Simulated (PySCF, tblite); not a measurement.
# PH₃O₄: metal-cation adducts

Wanted: metal-cation adducts for PH₃O₄ (`O=P(O)(O)O`).

Programs: tblite 0.8.0 and PySCF 2.14.0, with routines of our own; each step states its level. All values are computed. Atoms count from 0.

## (1) The starting structure

8 atoms, charge 0, multiplicity 1; geometry from: start built from the parent or by distance geometry.

## (2) Geometry optimisation with GFN2-xTB

The job: settings as JSON, then the geometry in Å.

```
{"job": {"kind": "relax", "xc": "GFN2-xTB", "basis": "xTB"}, "charge": 0, "multiplicity": 1}
O     -1.052200     0.991000     0.515800
P     -0.024100     0.074600    -0.049100
O     -0.622700    -0.934800    -1.253200
O      1.284400     0.941500    -0.708600
O      0.664000    -0.923500     1.165600
H     -1.637700    -0.855700    -1.243900
H      1.350700     1.855400    -0.362400
H      0.055700    -1.129600     1.886500
```

On the command line:

```
$ OMP_NUM_THREADS=1 python redox_run.py task.json out
```

This one command runs all jobs of the session in turn.

The program printed:

```text
step      E/eV     max force
  0    -555.88049    2.344
  1    -556.17106    1.715
  2    -556.41913    2.158
  3    -556.51035    1.815
  4    -556.60389    0.880
  5    -556.65453    0.512
  6    -556.65919    0.126
  7    -556.66054    0.152
  8    -556.66258    0.191
  9    -556.66532    0.216
 10    -556.66693    0.152
 11    -556.66783    0.111
 12    -556.66861    0.142
 13    -556.66960    0.185
 14    -556.67074    0.186
 15    -556.67213    0.149
 16    -556.67414    0.153
 17    -556.67713    0.216
 18    -556.67969    0.162
 19    -556.68084    0.148
 20    -556.68176    0.183
 21    -556.68356    0.172
 22    -556.68800    0.196
 23    -556.69249    0.166
 24    -556.69411    0.319
 25    -556.69546    0.208
 26    -556.69723    0.231
 27    -556.69820    0.083
 28    -556.69879    0.135
 29    -556.69934    0.061
 30    -556.69982    0.054
 31    -556.70020    0.047
 32    -556.70049    0.047
 33    -556.70072    0.087
 34    -556.70094    0.059
 35    -556.70129    0.057
 36    -556.70166    0.037
 37    -556.70175    0.018
 38    -556.70179    0.022
 39    -556.70183    0.017
 40    -556.70185    0.013
 41    -556.70188    0.017
 42    -556.70190    0.025
 43    -556.70192    0.027
 44    -556.70195    0.018
 45    -556.70196    0.013
 46    -556.70198    0.023
 47    -556.70203    0.040
 48    -556.70211    0.052
 49    -556.70220    0.041
 50    -556.70223    0.017
 51    -556.70224    0.004
```

Along the way: (not every step is listed)

```tsv
step	energy from step 0 (eV)	largest force (eV/Å)
0	0.0000	2.3436
1	-0.2906	1.7150
2	-0.5386	2.1579
3	-0.6299	1.8155
4	-0.7234	0.8803
5	-0.7740	0.5123
6	-0.7787	0.1264
7	-0.7800	0.1521
8	-0.7821	0.1911
11	-0.7873	0.1113
14	-0.7903	0.1861
17	-0.7966	0.2161
20	-0.8013	0.1834
23	-0.8120	0.1657
26	-0.8167	0.2311
29	-0.8188	0.0607
32	-0.8200	0.0473
35	-0.8208	0.0566
38	-0.8213	0.0216
41	-0.8214	0.0175
44	-0.8215	0.0177
46	-0.8215	0.0233
47	-0.8215	0.0400
48	-0.8216	0.0516
49	-0.8217	0.0411
50	-0.8217	0.0166
51	-0.8217	0.0042
```

Close pairs (by a distance rule), those that changed most:

```tsv
bond	before (Å)	after (Å)	change (Å)
P1–O4	1.716	1.588	-0.128
P1–O3	1.703	1.588	-0.115
P1–O2	1.681	1.588	-0.094
O2–H5	1.018	0.955	-0.063
O3–H6	0.980	0.955	-0.025
O0–P1	1.489	1.465	-0.024
O4–H7	0.966	0.955	-0.011
```

The end geometry stands in the next job.

## (3) Harmonic vibrations with GFN2-xTB

The job: settings as JSON, then the geometry in Å.

```
{"job": {"kind": "ir", "xc": "GFN2-xTB", "basis": "xTB"}, "charge": 0, "multiplicity": 1}
O     -1.103691     0.970071     0.622073
P     -0.090268     0.083381     0.046097
O     -0.635445    -0.995762    -0.983056
O      1.061295     0.805121    -0.774960
O      0.717133    -0.797588     1.091662
H     -1.346082    -0.614289    -1.494346
H      1.281962     1.633602    -0.354614
H      0.133210    -1.065711     1.798013
```

The program printed:

```text
mode    cm-1     km/mol
  1     198.6     85.68
  2     200.4     85.27
  3     224.7    137.46
  4     350.0     44.52
  5     350.3     44.18
  6     404.4     16.44
  7     418.3    126.67
  8     418.5    126.02
  9     796.2      9.81
 10     838.5     64.46
 11     839.0     67.48
 12     895.2    453.07
 13     895.3    455.15
 14     942.5    236.96
 15    1269.7    475.60
 16    3637.2     67.48
 17    3638.1     67.60
 18    3651.4     30.98
ZPE 119.437  H(298)-E 138.913  G(298)-E 44.795 kJ/mol  S 315.67 J/(mol K)
```

Hardware: 1 thread of Arm Neoverse N1, shared host.

The strongest bands and the atoms that carry them (share of the mass-weighted mode):

```tsv
cm⁻¹	km/mol	atoms
199	85.7	H6 47 %, H7 12 %, O2 10 %
225	137.5	H5 32 %, H7 29 %, H6 29 %
418	126.7	O0 29 %, P1 20 %, O2 18 %, O4 16 %
418	126.0	O0 29 %, P1 20 %, O3 19 %, O4 12 %
895	453.1	P1 26 %, H6 21 %, O3 19 %, H5 17 %
895	455.1	H7 26 %, P1 26 %, O2 21 %
942	237.0	H5 25 %, H7 24 %, H6 24 %
1270	475.6	O0 57 %, P1 40 %
```

## (4) Geometry optimisation at PBE0-D3(BJ)/def2-SVP

Settings changed since step 3:

```diff
@@ -1,2 +1,2 @@
-{"job": {"kind": "ir", "xc": "GFN2-xTB", "basis": "xTB"}, "charge": 0, "multiplicity": 1}
+{"job": {"xc": "PBE0", "basis": "def2-SVP", "d3": "d3bj", "grid": 1, "kind": "geom"}, "charge": 0, "multiplicity": 1}
 O     -1.103691     0.970071     0.622073
```

The program printed:

```text
step   0  E = -643.36977312  max force = 0.012627
step   1  E = -643.37126880  max force = 0.001831
step   2  E = -643.37130963  max force = 0.000357
step   3  E = -643.37132336  max force = 0.000415
step   4  E = -643.37123532  max force = 0.003112
step   5  E = -643.37135973  max force = 0.001105
step   6  E = -643.37136965  max force = 0.000207
optimisation converged
```

It took 32 s on 1 thread of Arm Neoverse N1, shared host.

Along the way: (the energy doesn't fall at every step)

```tsv
step	energy from step 0 (eV)	largest force component (eV/Å)
0	0.0000	0.6493
1	-0.0407	0.0942
2	-0.0418	0.0184
3	-0.0422	0.0213
4	-0.0398	0.1600
5	-0.0432	0.0568
6	-0.0434	0.0106
```

Distances of close pairs at the start and the end, largest changes first:

```tsv
bond	before (Å)	after (Å)	change (Å)
P1–O4	1.588	1.604	+0.016
P1–O2	1.588	1.604	+0.016
P1–O3	1.588	1.603	+0.015
O0–P1	1.465	1.475	+0.011
O3–H6	0.955	0.966	+0.011
O4–H7	0.955	0.966	+0.011
O2–H5	0.955	0.966	+0.011
```

The next job starts from the end point, and lists it.

```tsv
at the end point	value
point group (found at 0.08 Å tolerance)	C3
rotational constants (GHz, main isotopes)	4.471, 4.425, 4.413
dipole moment (D)	0.08
```

## (5) Single point (PH3O4): wB97X-D3(BJ)/def2-TZVP

Geometry: PBE0-D3(BJ)/def2-SVP.

The job: settings as JSON, then the geometry in Å.

```
{"job": {"kind": "sp", "xc": "wB97X", "basis": "def2-TZVP", "d3": "d3bj", "grid": 2}, "charge": 0, "multiplicity": 1}
O     -1.091406     1.067270     0.550291
P     -0.094466     0.103100     0.046921
O     -0.621359    -0.954499    -1.037473
O      1.183839     0.730508    -0.689322
O      0.589561    -0.853445     1.137844
H     -1.313344    -0.561219    -1.584149
H      1.412756     1.584134    -0.300458
H     -0.044760    -1.097467     1.823687
```

The program printed:

```text
coarse grid: 7832 points
cycle   1  E = -644.1402026816  dE =  1.110e+00  |g| = 1.193e+00  |ddm| = 2.467e+00
cycle   2  E = -644.1206702615  dE =  1.953e-02  |g| = 1.306e+00  |ddm| = 1.217e+00
cycle   3  E = -644.3906416996  dE = -2.700e-01  |g| = 1.232e-01  |ddm| = 6.469e-01
cycle   4  E = -644.3927270562  dE = -2.085e-03  |g| = 5.982e-02  |ddm| = 8.641e-02
cycle   5  E = -644.3933280747  dE = -6.010e-04  |g| = 6.801e-03  |ddm| = 3.373e-02
cycle   6  E = -644.3933400232  dE = -1.195e-05  |g| = 1.421e-03  |ddm| = 8.190e-03
cycle   7  E = -644.3933406288  dE = -6.057e-07  |g| = 3.999e-04  |ddm| = 2.099e-03
final grid: 72880 points
cycle   8  E = -644.4038699922  dE = -3.465e-05  |g| = 4.591e-03  |ddm| = 1.527e-02
cycle   9  E = -644.4038700272  dE = -3.501e-08  |g| = 4.379e-03  |ddm| = 3.885e-03
cycle  10  E = -644.4038728607  dE = -2.834e-06  |g| = 5.393e-04  |ddm| = 2.044e-03
cycle  11  E = -644.4038729033  dE = -4.260e-08  |g| = 2.744e-04  |ddm| = 4.380e-04
cycle  12  E = -644.4038729164  dE = -1.306e-08  |g| = 5.346e-05  |ddm| = 1.461e-04
cycle  13  E = -644.4038729171  dE = -7.063e-10  |g| = 1.399e-05  |ddm| = 4.522e-05
converged SCF energy = -644.4038729171
```

Wall time 17 s (1 thread of Arm Neoverse N1, shared host); peak memory 0.71 GiB.

## (6) Geometry optimisation with GFN2-xTB

This step treats CuH3O4P+, `O=P(O)(O)O.[Cu+]`.

The job: settings as JSON, then the geometry in Å.

```
{"job": {"kind": "relax", "xc": "GFN2-xTB", "basis": "xTB"}, "charge": 1, "multiplicity": 1}
O     -1.075200     1.061200     0.545000
P     -0.105200     0.111800     0.023900
O     -0.603900    -0.962100    -1.034300
O      1.181300     0.745100    -0.709900
O      0.586300    -0.857300     1.149200
H     -1.324300    -0.562900    -1.592900
H      1.413200     1.590000    -0.311500
H     -0.033300    -1.088500     1.828700
Cu    -2.466100     2.288400     1.497600
```

The program printed:

```text
step      E/eV     max force
  0    -650.90983    5.682
  1    -651.19299    2.140
  2    -651.27126    1.117
  3    -651.34020    1.222
  4    -651.38659    1.273
  5    -651.46791    0.548
  6    -651.47994    0.297
  7    -651.48615    0.225
  8    -651.49679    0.224
  9    -651.50212    0.262
 10    -651.51020    0.272
 11    -651.51630    0.241
 12    -651.52626    0.386
 13    -651.54218    0.462
 14    -651.56170    0.408
 15    -651.57047    0.273
 16    -651.56464    0.566
 17    -651.57564    0.205
 18    -651.57793    0.196
 19    -651.59105    0.251
 20    -651.59281    0.177
 21    -651.59692    0.097
 22    -651.59929    0.116
 23    -651.60081    0.109
 24    -651.60152    0.046
 25    -651.60174    0.095
 26    -651.60199    0.060
 27    -651.60217    0.060
 28    -651.60285    0.059
 29    -651.60345    0.091
 30    -651.60544    0.184
 31    -651.60867    0.341
 32    -651.60950    0.402
 33    -651.62107    0.311
 34    -651.58637    1.752
 35    -651.63304    0.295
 36    -651.63954    0.214
 37    -651.64498    0.665
 38    -651.65186    0.356
 39    -651.65688    0.257
 40    -651.66918    0.589
 41    -651.67625    0.222
 42    -651.67978    0.189
 43    -651.68234    0.378
 44    -651.68652    0.353
 45    -651.69907    0.419
 46    -651.71217    0.792
 47    -651.71721    0.267
 48    -651.72121    0.357
 49    -651.72433    0.416
 50    -651.73022    0.549
 51    -651.73562    0.380
 52    -651.74038    0.409
 53    -651.74320    0.169
 54    -651.74441    0.073
 55    -651.74513    0.120
 56    -651.74581    0.119
 57    -651.74674    0.072
 58    -651.74836    0.102
 59    -651.75115    0.142
 60    -651.75388    0.161
 61    -651.75597    0.211
 62    -651.75833    0.185
 63    -651.76050    0.223
 64    -651.76348    0.173
 65    -651.76750    0.171
 66    -651.77104    0.113
 67    -651.77286    0.137
 68    -651.77415    0.178
 69    -651.77510    0.156
 70    -651.77633    0.109
 71    -651.77891    0.153
 72    -651.78064    0.118
 73    -651.78175    0.092
 74    -651.78206    0.060
 75    -651.78217    0.034
 76    -651.78227    0.039
 77    -651.78245    0.050
 78    -651.78264    0.058
 79    -651.78296    0.060
 80    -651.78336    0.063
 81    -651.78379    0.062
 82    -651.78421    0.053
 83    -651.78460    0.034
 84    -651.78474    0.032
 85    -651.78477    0.021
 86    -651.78479    0.015
 87    -651.78480    0.011
 88    -651.78484    0.016
 89    -651.78491    0.034
 90    -651.78504    0.049
 91    -651.78519    0.046
 92    -651.78528    0.017
 93    -651.78530    0.004
```

Relaxation path: (not every step is listed)

```tsv
step	energy from step 0 (eV)	largest force (eV/Å)
0	0.0000	5.6818
1	-0.2832	2.1400
2	-0.3614	1.1165
3	-0.4304	1.2223
4	-0.4768	1.2734
5	-0.5581	0.5480
6	-0.5701	0.2969
7	-0.5763	0.2255
8	-0.5870	0.2237
16	-0.6548	0.5655
24	-0.6917	0.0456
32	-0.6997	0.4025
40	-0.7593	0.5894
48	-0.8114	0.3570
56	-0.8360	0.1194
64	-0.8536	0.1735
72	-0.8708	0.1181
80	-0.8735	0.0628
88	-0.8750	0.0160
89	-0.8751	0.0340
90	-0.8752	0.0491
91	-0.8754	0.0459
92	-0.8754	0.0169
93	-0.8755	0.0036
```

Close pairs (by a distance rule), those that changed most:

```tsv
bond	before (Å)	after (Å)	change (Å)
O4–Cu8	4.397	2.379	-2.019
P1–Cu8	3.533	2.626	-0.907
O0–Cu8	2.085	1.866	-0.219
P1–O4	1.638	1.583	-0.055
P1–O3	1.611	1.560	-0.050
O0–P1	1.454	1.491	+0.037
O2–H5	0.995	0.959	-0.036
P1–O2	1.588	1.556	-0.032
```

The next job starts from the end point, and lists it.

## (7) Vibrational analysis with GFN2-xTB

The job: settings as JSON, then the geometry in Å.

```
{"job": {"kind": "ir", "xc": "GFN2-xTB", "basis": "xTB"}, "charge": 1, "multiplicity": 1}
O     -1.113550     1.558805     0.105766
P     -0.289795     0.319460     0.008032
O     -0.879745    -0.857874    -0.821170
O      1.146175     0.556149    -0.554884
O     -0.201434    -0.271685     1.474214
H     -1.018811    -0.722578    -1.760660
H      1.521355     1.435242    -0.477012
H      0.229614    -1.125987     1.593861
Cu    -1.820962     1.434075     1.827671
```

The program printed:

```text
mode    cm-1     km/mol
  1      60.4      4.46
  2     114.2      8.93
  3     202.0     45.16
  4     243.9     60.10
  5     261.2     98.27
  6     305.6    143.98
  7     367.4     15.06
  8     391.9     20.76
  9     400.8     14.19
 10     434.4    255.08
 11     508.7    135.59
 12     801.7     34.08
 13     842.0     69.75
 14     869.2    147.61
 15     877.9     83.80
 16     943.4    462.60
 17     952.2    480.53
 18    1151.6    550.54
 19    3480.1     88.92
 20    3559.6    144.55
 21    3566.8    117.24
ZPE 121.629  H(298)-E 145.450  G(298)-E 35.417 kJ/mol  S 369.05 J/(mol K)
```

The strongest bands and the atoms that carry them (share of the mass-weighted mode):

```tsv
cm⁻¹	km/mol	atoms
306	144.0	H5 38 %, H7 22 %, O2 16 %
434	255.1	O4 28 %, H7 17 %, O2 15 %, P1 14 %
509	135.6	O0 68 %
869	147.6	H6 43 %, O3 30 %
943	462.6	P1 26 %, H7 24 %, O4 21 %, O2 16 %
952	480.5	P1 42 %, O3 26 %, O2 19 %
1152	550.5	O0 53 %, P1 42 %
3560	144.6	H5 84 %, H6 10 %
```

## (8) Optimising the geometry at PBE0-D3(BJ)/def2-SVP

This step treats CuH3O4P+, `O=P(O)(O)O.[Cu+]`.

Settings changed since step 7:

```diff
@@ -1,2 +1,2 @@
-{"job": {"kind": "ir", "xc": "GFN2-xTB", "basis": "xTB"}, "charge": 1, "multiplicity": 1}
+{"job": {"xc": "PBE0", "basis": "def2-SVP", "d3": "d3bj", "grid": 1, "kind": "geom"}, "charge": 1, "multiplicity": 1}
 O     -1.113550     1.558805     0.105766
```

The program printed:

```text
step   0  E = -2283.18434597  max force = 0.023091
step   1  E = -2283.19031538  max force = 0.009957
step   2  E = -2283.19227737  max force = 0.006025
step   3  E = -2283.19299014  max force = 0.013752
step   4  E = -2283.19392774  max force = 0.002560
step   5  E = -2283.19423355  max force = 0.001130
step   6  E = -2283.19444296  max force = 0.001537
step   7  E = -2283.19447302  max force = 0.000593
step   8  E = -2283.19450659  max force = 0.001522
step   9  E = -2283.19451771  max force = 0.001054
step  10  E = -2283.19453428  max force = 0.000188
step  11  E = -2283.19454799  max force = 0.000584
step  12  E = -2283.19455599  max force = 0.000495
step  13  E = -2283.19455888  max force = 0.000196
optimisation converged
```

Wall time 2.6 min (1 thread of Arm Neoverse N1, shared host); peak memory 0.53 GiB.

Step by step:

```tsv
step	energy from step 0 (eV)	largest force component (eV/Å)
0	0.0000	1.1874
1	-0.1624	0.5120
2	-0.2158	0.3098
3	-0.2352	0.7072
4	-0.2607	0.1316
5	-0.2691	0.0581
6	-0.2748	0.0790
7	-0.2756	0.0305
8	-0.2765	0.0783
9	-0.2768	0.0542
10	-0.2772	0.0097
11	-0.2776	0.0300
12	-0.2778	0.0255
13	-0.2779	0.0101
```

Close pairs (by a distance rule), those that changed most:

```tsv
bond	before (Å)	after (Å)	change (Å)
O4–Cu8	2.379	3.466	+1.088
P1–Cu8	2.626	3.150	+0.524
P1–O3	1.560	1.581	+0.021
P1–O2	1.556	1.577	+0.021
O0–P1	1.491	1.507	+0.016
O0–Cu8	1.866	1.878	+0.013
O3–H6	0.959	0.969	+0.010
O2–H5	0.959	0.969	+0.010
```

The end geometry stands in the next job.

```tsv
at the end point	value
point group (found at 0.08 Å tolerance)	C1
rotational constants (GHz, main isotopes)	4.467, 0.997, 0.984
```

(Continued in part 2 of 4.)
